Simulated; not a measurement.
# Te2WN2: the cost of one run

Method: DFT PBE+D3(BJ), scalar-relativistic, plane waves, PAW.

2 further runs of the same task are left out: 2 set aside as unsound or not needed.

## Step 1: The system as given

It takes space group P3m1 (No. 156, trigonal). The conventional cell has a = 3.510 Å, b = 3.510 Å, c = 20.248 Å, α = 90.00°, β = 90.00°, γ = 120.00°. W (site symmetry 3m) has 6 Te at 2.73 Å in its first shell of neighbours. Around Te (site symmetry 3m) lie 3 W at 2.73 Å. Around N (site symmetry 3m) lie 1 N at 1.10 Å.

Coordinates:

```
W Te N
1.0
     3.50984    0.00000    0.00000
    -1.75492    3.03961    0.00000
     0.00000    0.00000   20.24821
W Te N
1 2 2
Direct
  0.00000 0.00000 0.28764
  0.33333 0.66667 0.37772
  0.33333 0.66667 0.19755
  0.00000 0.00000 0.53270
  0.00000 0.00000 0.58715
```


## Step 2: Setting up the map

Atoms count from 1 in the order of the input.

N2 is moved over the surface cell; relaxed at each place: the height of the adsorbate's atoms; substrate rigid; the origin of the map has the adsorbate above Te2.

- position of N4 along the first surface vector, from above Te2: 6 values from 0.000 to 0.833, periodic
- position of N4 along the second surface vector, from above Te2: 6 values from 0.000 to 0.833, periodic

Relaxed at each point: the height of the adsorbate's atoms; substrate rigid. Points are written as (first, second).

The two vectors of the plane (Å): (3.510, 0.000, 0.000); (-1.755, 3.040, 0.000).

## Step 3: Grid point (0/6, 0/6) of the map's two axes

Contents of input.yaml:

```yaml
crystal:
  lattice:
    - [3.5098389235, 0.0, 0.0]
    - [-1.7549194617, 3.0396096709, 0.0]
    - [0.0, 0.0, 20.2482053312]
  atoms:
    - { symbol: W, position: [0.0, 0.0, 0.2876355001] }
    - { symbol: Te, position: [0.3333333333, 0.6666666667, 0.3777226281] }
    - { symbol: Te, position: [0.3333333333, 0.6666666667, 0.197548372] }
    - { symbol: "N", position: [0.3333333333, 0.6666666667, 0.491312942] }
    - { symbol: "N", position: [0.3333333333, 0.6666666667, 0.5456387443] }
basis:
  ecutwfc: 420
kpoints:
  mp_grid: { grid: [9, 9, 1] }
hamiltonian:
  xc: pbe
  pseudopotentials: { kind: paw, paw: { folder: soft_1 } }
  dispersion: d3bj
scf:
  occupations: { method: gaussian, width: 0.05 }
output:
  forces: true
  eigenvalues: true
  write_density: true
  write_potential: true
  elf: true
  volumetric_format: npy
relax:
  adjacent_minimum: "off"
  f_tol: 0.025
  max_steps: 16
  constraints: [{ sites: [0, 1, 2] }, { sites: [3, 4], fix: xy }]
efield:
  axis: 3
  dipole_correction: true
  ramp_width: 0.04
```

On the command line:

```bash
dft run input.yaml --threads 1 --pin off --max-ram 3072MiB --backend cpu --events-out ev --progress --plain --runs-dir out
```

Q: Estimate wall time and peak memory on 1 thread of Intel Xeon Platinum 8259CL at 2.50GHz (Skylake/Cascade Lake), shared host.

About 2.5 min, with a peak of 0.51 GiB.
